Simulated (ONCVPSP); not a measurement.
**An ONCV potential for Fe, from input to tests**

Do these settings give a usable potential? It is generated, then checked for transferability, scattering, ghosts and hardness.

The numbers are computed with ONCVPSP 4.0.1 (PBEsol, scalar-relativistic, spin-unpolarised reference atom).

## Step 1: Settings

Typed settings, in words:

| Property | Result |
| --- | --- |
| element | iron (Fe, Z = 26) |
| type | optimised norm-conserving Vanderbilt (ONCV) |
| frozen core | [Ar] |
| valence charge | 8 |
| reference configuration | 3d6 4s2 |
| partial waves | 4s: rc 2.60 bohr, ncon 3, nbas 7, qcut 3 1/bohr, 2 projectors, debl 1.6 Ha; p scattering state at 0.09 Ha: rc 2.75 bohr, ncon 5, nbas 9, qcut 3.3 1/bohr, 2 projectors, debl 0.8 Ha; 3d: rc 1.20 bohr, ncon 4, nbas 9, qcut 10.2 1/bohr, 3 projectors, debl 2.8 Ha |
| local potential | polynomial inside 0.95 bohr (lpopt 5, dvloc0 0 Ha) |
| core correction | Teter function, parameters optimised by the program |

The outer shells as boxes (Hund's rule for the drawing; the calculation is spin-unpolarised):

```
[Ar] core
3d [↑↓][↑ ][↑ ][↑ ][↑ ]
4s [↑↓]
```

## Step 2: The generation run

Contents of Fe.dat:

```
# ATOM AND REFERENCE CONFIGURATION
# atsym  z   nc   nv     iexc    psfile
  Fe 26.00    5    2  -116133      upf
#
#   n    l    f
    1    0    2.00
    2    0    2.00
    2    1    6.00
    3    0    2.00
    3    1    6.00
    3    2    6.00
    4    0    2.00
#
# PSEUDOPOTENTIAL AND OPTIMIZATION
# lmax
    2
#
#   l,   rc,      ep,       ncon, nbas, qcut
    0    2.60    0.00    3    7    3.00
    1    2.75    0.09    5    9    3.30
    2    1.20    0.00    4    9   10.20
#
# LOCAL POTENTIAL
# lloc, lpopt,  rc(5),   dvloc0
    4    5    0.95    0.00
#
# VANDERBILT-KLEINMAN-BYLANDER PROJECTORs
# l, nproj, debl
    0    2    1.60
    1    2    0.80
    2    3    2.80
#
# MODEL CORE CHARGE
# icmod, fcfact, rcfact
    4    0.60    0.00
#
# LOG DERIVATIVE ANALYSIS
# epsh1, epsh2, depsh
   -2.00    5.00    0.02
#
# OUTPUT GRID
# rlmax, drl
    6.00    0.01
#
# TEST CONFIGURATIONS
# ncnf
    4
# nvcnf
#   n    l    f
    2
    3    2    6.00
    4    0    1.00
#
    2
    3    2    6.00
    4    0    0.00
#
    2
    3    2    5.00
    4    0    0.00
#
    3
    3    2    6.00
    4    0    1.00
    4    1    1.00
#
```

The run is started by

```bash
$ oncvpsp.x < Fe.dat > Fe.out
```

What the program wrote to Fe.out (without the consistency checks and plot data):

```text
ONCVPSP  (Optimized Norm-Conservinng Vanderbilt PSeudopotential)
scalar-relativistic version 4.0.1

#   n    l    f        energy (Ha)
    1    0    2.00    -2.5693999E+02
    2    0    2.00    -3.0091854E+01
    2    1    6.00    -2.5650822E+01
    3    0    2.00    -3.4458496E+00
    3    1    6.00    -2.2021766E+00
    3    2    6.00    -2.7670153E-01
    4    0    2.00    -1.9517115E-01

Reference configufation results
  iterations    30
  all-electron total energy (Ha)   -1.27126255D+03

Begin loop to  construct optimized pseudo wave functions
and semi-local pseudopoentials for all angular momenta

   Wellstate for l =  0  n =  6
     eigenvalue =   1.4048
     asymptotic potential =   1.9048
     half-point radius =  5.0643

Calculating optimized projector #   1

 for l=   0

    Fraction of norm inside rc  0.425953
    Optimizing pswf for qcut=   3.00 a_B^-1,  ecut=   4.49 Ha
    Residual kinetic energy error=  1.23D-04 Ha

    Energy error per electron        Cutoff
         Ha          eV             Ha
         0.01000     0.27211        2.02
         0.00100     0.02721        3.40
         0.00010     0.00272        5.13
         0.00001     0.00027       20.10

Calculating optimized projector #   2

 for l=   0

    Fraction of norm inside rc  0.149406
    Optimizing pswf for qcut=   3.00 a_B^-1,  ecut=   4.49 Ha
    Residual kinetic energy error=  2.15D-03 Ha

    Energy error per electron        Cutoff
         Ha          eV             Ha
         0.01000     0.27211        3.80
         0.00100     0.02721        5.37
         0.00010     0.00272       16.30
         0.00001     0.00027       26.99

WARNING wellstate: moderately localized bound state found for n= 4 l=  1
WARNING scattering state with energy  0.05000000
WARNING will be used for the first projector

   Wellstate for l =  1  n =  4
     eigenvalue =   0.0500
     asymptotic potential =   0.5500
     half-point radius =  4.3392

   Wellstate for l =  1  n =  5
     eigenvalue =   0.8500
     asymptotic potential =   1.3500
     half-point radius =  4.5021

Calculating optimized projector #   1

 for l=   1

    Fraction of norm inside rc  0.448843
    Optimizing pswf for qcut=   3.29 a_B^-1,  ecut=   5.42 Ha
    Residual kinetic energy error=  1.31D-04 Ha

    Energy error per electron        Cutoff
         Ha          eV             Ha
         0.01000     0.27211        1.05
         0.00100     0.02721        3.30
         0.00010     0.00272        5.86
         0.00001     0.00027       25.37

Calculating optimized projector #   2

 for l=   1

    Fraction of norm inside rc  0.324160
    Optimizing pswf for qcut=   3.29 a_B^-1,  ecut=   5.42 Ha
    Residual kinetic energy error=  3.08D-04 Ha

    Energy error per electron        Cutoff
         Ha          eV             Ha
         0.01000     0.27211        3.27
         0.00100     0.02721        4.72
         0.00010     0.00272       23.42
         0.00001     0.00027       42.34

   Wellstate for l =  2  n =  5
     eigenvalue =   2.5233
     asymptotic potential =   3.0233
     half-point radius =  3.1262

   Wellstate for l =  2  n =  6
     eigenvalue =   5.3233
     asymptotic potential =   5.8233
     half-point radius =  2.8807

Calculating optimized projector #   1

 for l=   2

    Fraction of norm inside rc  0.642517
    Optimizing pswf for qcut=  10.21 a_B^-1,  ecut=  52.14 Ha
    Residual kinetic energy error=  8.22D-04 Ha

    Energy error per electron        Cutoff
         Ha          eV             Ha
         0.01000     0.27211       43.04
         0.00100     0.02721       51.69
         0.00010     0.00272      190.91
         0.00001     0.00027      229.68

Calculating optimized projector #   2

 for l=   2

    Fraction of norm inside rc  0.072571
    Optimizing pswf for qcut=  10.21 a_B^-1,  ecut=  52.14 Ha
    Residual kinetic energy error=  1.33D-03 Ha

    Energy error per electron        Cutoff
         Ha          eV             Ha
         0.01000     0.27211       43.56
         0.00100     0.02721       53.60
         0.00010     0.00272      128.46
         0.00001     0.00027      255.93

Calculating optimized projector #   3

 for l=   2

    Fraction of norm inside rc  0.072963
    Optimizing pswf for qcut=  10.21 a_B^-1,  ecut=  52.14 Ha
    Residual kinetic energy error=  4.73D-03 Ha

    Energy error per electron        Cutoff
         Ha          eV             Ha
         0.01000     0.27211       48.61
         0.00100     0.02721       60.20
         0.00010     0.00272      135.31
         0.00001     0.00027      320.70

Construct Vanderbilt / Kleinmman-Bylander projectors

B matrix Hermiticity error, ll=   0
   1   2   -5.6485E-05

  Orthonormal projector coefficients  7.3644E+00  5.1757E-01

B matrix Hermiticity error, ll=   1
   1   2    3.5494E-05

  Orthonormal projector coefficients  4.1391E+00  3.3048E-01

B matrix Hermiticity error, ll=   2
   1   2   -2.6550E-04
   1   3    3.8697E-04
   2   3    1.3437E-04

  Orthonormal projector coefficients -4.1458E+01 -8.5370E+00 -3.3194E+00

Model core correction analysis
  based on d2Exc/dn_idn_j

d2excae - all-electron derivatives

   -2.561222D-02   -7.408759D-03
   -7.406860D-03   -3.176022D-02

d2excps - pseudofunction derivatives with no core correction

   -4.965823D-02   -8.700462D-03
   -8.698690D-03   -3.173467D-02

rms 2nd derivative error    1.205766E-02

rmatch, rhocmatch    1.2684    2.0130

Coarse scan for minimum error
  matrix elements: rms 2nd-derivative errors (mHa)
  column index : amplitude prefactor to rhocmatch
  row index : scale prefactor to rmatch

         1.500  2.000  2.500  3.000  3.500  4.000  4.500  5.000  5.500  6.000

  1.0   10.775 10.410 10.061  9.724  9.397  9.081  8.775  8.479  8.194  7.918
  1.1   10.426  9.967  9.530  9.113  8.714  8.331  7.964  7.612  7.274  6.951
  1.2   10.063  9.510  8.990  8.499  8.034  7.592  7.172  6.772  6.391  6.029
  1.3    9.698  9.058  8.463  7.908  7.387  6.896  6.434  5.997  5.584  5.193
  1.4    9.343  8.627  7.970  7.362  6.798  6.271  5.779  5.318  4.886  4.479
  1.5    9.011  8.232  7.526  6.882  6.290  5.743  5.238  4.771  4.338  3.938
  1.6    8.712  7.888  7.152  6.491  5.892  5.348  4.856  4.412  4.013  3.658
  1.7    8.459  7.612  6.872  6.221  5.646  5.142  4.703  4.326  4.011  3.754
  1.8    8.267  7.429  6.719  6.117  5.610  5.191  4.853  4.591  4.401  4.276
  1.9    8.158  7.369  6.733  6.226  5.832  5.539  5.335  5.211  5.154  5.154

Nelder-Mead iteration
 converged in  24 steps
amplitude prefactor, scale prefactor
   25.0813    1.1164

Optimized Teter model core charge

d2excps - pseudofunction derivatives with core correction

   -2.563620D-02   -7.506925D-03
   -7.505362D-03   -3.141165D-02

rms 2nd derivative error    1.880241E-04

Pseudoatom total energy  -21.255261

Diagnostic tests using Vanderbilt-Kleinman-Bylander pseudopotentials
  1 or more projectors used as specified by nproj input data

   l    rcore       rmatch      e in        delta e   norm test  slope test

   0   2.6002109   2.6791590  -0.1951712   0.0000155   1.0000377   1.0003969
   0   2.6002109   2.6791590   1.4048288   0.0000215   1.0000922   1.0000922

   1   2.7605040   2.8443189   0.0500000   0.0000004   1.0000260   1.0000260
   1   2.7605040   2.8443189   0.8500000  -0.0000016   1.0004369   1.0004368

   2   1.2019020   1.2383944  -0.2767015  -0.0000047   1.0001135   1.0001153
   2   1.2019020   1.2383944   2.5232985   0.0000350   1.0003090   1.0003090
   2   1.2019020   1.2383944   5.3232985   0.0001990   1.0003712   1.0003712

 Testing for bound ghosts
   n   l    E NL Schr. Eq   E Basis Diag.   E Cutoff

       0                       -3.586442     27.64  WARNING - GHOST(-)
   1   0       -0.195156       -0.193346     27.64

   2   1       -0.047756       -0.036807     51.65

   3   2       -0.276706       -0.265454    383.50

 Testing for highly-localized positive-energy ghosts
       l    <radius>/rc     E Basis Diag.   E Cutoff

       1        0.227447        0.906047     51.65  WARNING - GHOST(+)

Test configuration 0

   n   l     f        eae           eps        diff
   1   0  2.0000 -256.93999139
   2   0  2.0000  -30.09185367
   2   1  6.0000  -25.65082166
   3   0  2.0000   -3.44584960
   3   1  6.0000   -2.20217663
   3   2  6.0000   -0.27670153   -0.27670624   -4.71D-06
   4   0  2.0000   -0.19517115   -0.19515566    1.55D-05

    Total energies and differences
      AE_ref= -1.27126255D+03  AE_tst= -1.27126255D+03  dif=  0.00D+00
      PS_ref= -2.12552615D+01  PS_tst= -2.12552615D+01  dif=  6.39D-14
      PSP excitation error= -6.39D-14

Test configuration 1

   n   l     f        eae           eps        diff
   1   0  2.0000 -257.25570167
   2   0  2.0000  -30.40051449
   2   1  6.0000  -25.96007877
   3   0  2.0000   -3.75938055
   3   1  6.0000   -2.51620227
   3   2  6.0000   -0.58740719   -0.58632641    1.08D-03
   4   0  1.0000   -0.45300999   -0.45384947   -8.39D-04

    Total energies and differences
      AE_ref= -1.27126255D+03  AE_tst= -1.27094116D+03  dif=  3.21D-01
      PS_ref= -2.12552615D+01  PS_tst= -2.09334998D+01  dif=  3.22D-01
      PSP excitation error= -3.71D-04

Test configuration 2

   n   l     f        eae           eps        diff
   1   0  2.0000 -257.62357978
   2   0  2.0000  -30.75760549
   2   1  6.0000  -26.31807394
   3   0  2.0000   -4.12224129
   3   1  6.0000   -2.87930493
   3   2  6.0000   -0.94389686   -0.94230586    1.59D-03

    Total energies and differences
      AE_ref= -1.27126255D+03  AE_tst= -1.27034890D+03  dif=  9.14D-01
      PS_ref= -2.12552615D+01  PS_tst= -2.03397395D+01  dif=  9.16D-01
      PSP excitation error= -1.87D-03

Test configuration 3

   n   l     f        eae           eps        diff
   1   0  2.0000 -258.33564413
   2   0  2.0000  -31.49281204
   2   1  6.0000  -27.05119419
   3   0  2.0000   -4.80932649
   3   1  6.0000   -3.55721742
   3   2  5.0000   -1.58674070   -1.60731149   -2.06D-02

    Total energies and differences
      AE_ref= -1.27126255D+03  AE_tst= -1.26909254D+03  dif=  2.17D+00
      PS_ref= -2.12552615D+01  PS_tst= -1.90755997D+01  dif=  2.18D+00
      PSP excitation error= -9.64D-03

Test configuration 4

   n   l     f        eae           eps        diff
   1   0  2.0000 -257.00385601
   2   0  2.0000  -30.15218588
   2   1  6.0000  -25.71135747
   3   0  2.0000   -3.50956553
   3   1  6.0000   -2.26605237
   3   2  6.0000   -0.33822111   -0.33875855   -5.37D-04
   4   0  1.0000   -0.23415994   -0.23451461   -3.55D-04
   4   1  1.0000   -0.07787994   -0.07788810   -8.17D-06

    Total energies and differences
      AE_ref= -1.27126255D+03  AE_tst= -1.27111061D+03  dif=  1.52D-01
      PS_ref= -2.12552615D+01  PS_tst= -2.11031630D+01  dif=  1.52D-01
      PSP excitation error= -1.50D-04
```

Run time: 7.1 s. Hardware: 1 thread, shared host.

The projector energies used in the p channel were 0.050, 0.850 Ha; the program set a typed value aside.

Partial waves on a coarse radial grid (AE all-electron, PS pseudo):

| r (bohr) | 3d AE | 3d PS |
| --- | --- | --- |
| 0.138 | 0.1396 | 0.0331 |
| 0.275 | 0.4611 | 0.2158 |
| 0.413 | 0.7270 | 0.5452 |
| 0.550 | 0.8729 | 0.8625 |
| 0.688 | 0.9203 | 1.0192 |
| 0.825 | 0.9045 | 0.9996 |
| 0.963 | 0.8548 | 0.8885 |
| 1.100 | 0.7902 | 0.7919 |
| 1.238 | 0.7205 | 0.7204 |
| 1.375 | 0.6523 | 0.6522 |
| 1.513 | 0.5874 | 0.5873 |
| 1.650 | 0.5281 | 0.5280 |
| 1.788 | 0.4738 | 0.4738 |
| 1.925 | 0.4253 | 0.4253 |
| 2.062 | 0.3818 | 0.3818 |
| 2.200 | 0.3426 | 0.3426 |
| 2.338 | 0.3075 | 0.3075 |
| 2.475 | 0.2764 | 0.2763 |
| 2.613 | 0.2482 | 0.2482 |
| 2.750 | 0.2232 | 0.2232 |
| 2.888 | 0.2005 | 0.2005 |
| 3.025 | 0.1804 | 0.1803 |
| 3.162 | 0.1622 | 0.1622 |
| 3.300 | 0.1458 | 0.1458 |
| 3.438 | 0.1310 | 0.1310 |
| 3.575 | 0.1178 | 0.1178 |

Densities times 4π (e/bohr³); a dash where the program caps the true core:

```csv
r (bohr),pseudo valence,true core,model core
0.138,0.3827,–,48.99
0.413,10.5,58.89,38.5
0.688,13.24,24.14,23.5
0.963,5.208,8.517,10.85
1.238,2.166,2.336,3.591
1.513,1.065,0.5978,0.7644
1.788,0.5924,0.1511,0.07809
2.062,0.3708,0.03879,0.0006412
2.338,0.2475,0.01002,0.00106
2.613,0.168,0.002643,0.0002783
2.888,0.1145,0.000708,7.688e-06
3.162,0.07824,0.0001929,4.44e-05
3.438,0.05322,5.262e-05,3.399e-06
```

## Step 3: The configuration tests of the same run

Excitation and ionisation energies from 3d6 4s2, with the error of the potential.

| valence configuration | charge | ΔE all-electron (eV) | error AE − PS (meV) |
| --- | --- | --- | --- |
| 3d6 4s1 | +1 | 8.745 | -10 |
| 3d6 4s0 | +2 | 24.862 | -51 |
| 3d5 4s0 | +3 | 59.049 | -262 |
| 3d6 4s1 4p1 | 0 | 4.135 | -4.1 |

## Step 4: Does it scatter like the atom?

Taken from the files of the generation run. The phase is arctan(r·R′/R) of the radial function R, unwrapped, with energies in Ha. A pole is an energy at which the radial function vanishes at the test radius. The pseudo phase is shifted by a multiple of π to meet the all-electron one at the reference energy. Levels narrower than the energy grid can be missing from the poles. The last column is the largest difference on the grid between −0.5 and +0.5 Ha.

| channel | radius (bohr) | reference (Ha) | poles AE | poles PS | window around the reference with phases within 0.05 rad (Ha) | largest difference near zero (rad) |
| --- | --- | --- | --- | --- | --- | --- |
| s | 2.63 | -0.20 | 0.69, 4.66 | 0.69, 4.01 | below 2.2 | 0.000 |
| p | 2.79 | 0.05 | 0.95, 4.39 | 0.95, 4.26 | below 2.1 | 0.002 |
| d | 1.22 | -0.28 | 1.15 | 1.15 | the whole range | 0.000 |

Phases (rad) along the scan:

```
E (Ha)    p AE    p PS    s AE    s PS
 -1.98   1.343   1.337   1.297   1.296
 -1.62   1.304   1.301   1.245   1.244
 -1.26   1.249   1.247   1.155   1.155
 -0.90   1.149   1.147   0.958   0.957
 -0.54   0.911   0.909   0.299   0.299
 -0.18   0.025   0.024  -0.944  -0.944
  0.18  -1.102  -1.102  -1.366  -1.366
  0.54  -1.420  -1.420  -1.526  -1.526
  0.90  -1.557  -1.558  -1.627  -1.628
  1.26  -1.658  -1.657  -1.726  -1.726
  1.62  -1.782  -1.778  -1.873  -1.874
  1.98  -2.069  -2.049  -2.270  -2.280
  2.34  -3.441  -3.357  -3.655  -3.714
  2.70  -4.330  -4.319  -4.318  -4.350
  3.06  -4.521  -4.521  -4.499  -4.527
  3.42  -4.604  -4.607  -4.582  -4.614
  3.78  -4.653  -4.660  -4.633  -4.675
  4.14  -4.690  -4.700  -4.670  -4.735
  4.50  -4.722  -4.737  -4.700  -4.831
  4.86  -4.753  -4.779  -4.727  -5.320
```

## Step 5: Plane-wave cutoff and ghosts

From the same output: the cutoffs (Ha) at which the residual kinetic energy of the hardest occupied pseudo-wave falls to 1 and 0.1 mHa per electron are 52 Ha and 191 Ha.

The program's own ghost test: GHOST(-) flagged for s at -97.6 eV; GHOST(+) flagged for p at 24.7 eV.

Cutoff (Ha) at which the first wave of each channel reaches a given error (Ha per electron):

```
  error     s     p      d
1.0e-02   2.0   1.0   43.0
3.2e-03   2.7   2.0   47.0
1.0e-03   3.4   3.3   51.7
3.2e-04   4.0   4.5   94.1
1.0e-04   5.1   5.9  190.9
3.2e-05  12.3  11.8  213.2
1.0e-05  20.1  25.4  229.7
```

## Step 6: Summary of results

```
                                                quantity                  value
  cutoffs for 1 and 0.1 mHa per electron, occupied waves       52 Ha and 191 Ha
                                            bound ghosts         s at -97.59 eV
                                          GHOST(+) flags             p at 25 eV
                            largest test error (AE − PS)  -262 meV, for 3d5 4s0
largest phase difference near zero energy, channels read              0.002 rad
 rms error of d²Exc/dn², without and with the model core     12.06 and 0.19 mHa
                 projector energies reset by the program     p: 0.050, 0.850 Ha
```

What this shows: A bound ghost (s) makes it unfit for use: electrons can fall into a state that the atom doesn't have. Close by lies the frozen 3s level (-93.8 eV). The worst unpolarised test, 3d5 4s0, is off by 262 meV on 59.0 eV; by total energies transferability rates as poor. That test lies far up in energy; among those under 40 eV, nearer to bonding, the largest error is 51 meV. By its cutoff, 52 Ha for the looser tolerance, it is hard. The tighter tolerance needs 191 Ha, and converged work needs a cutoff nearer that. At the looser tolerance the 3d wave is the slowest; 4s needs 3 Ha. Near zero energy the phases of the channels with partial waves agree within 0.002 rad. The program also flags highly localised states, GHOST(+) (p). These are tests on the free atom; a crystal test is still owed.
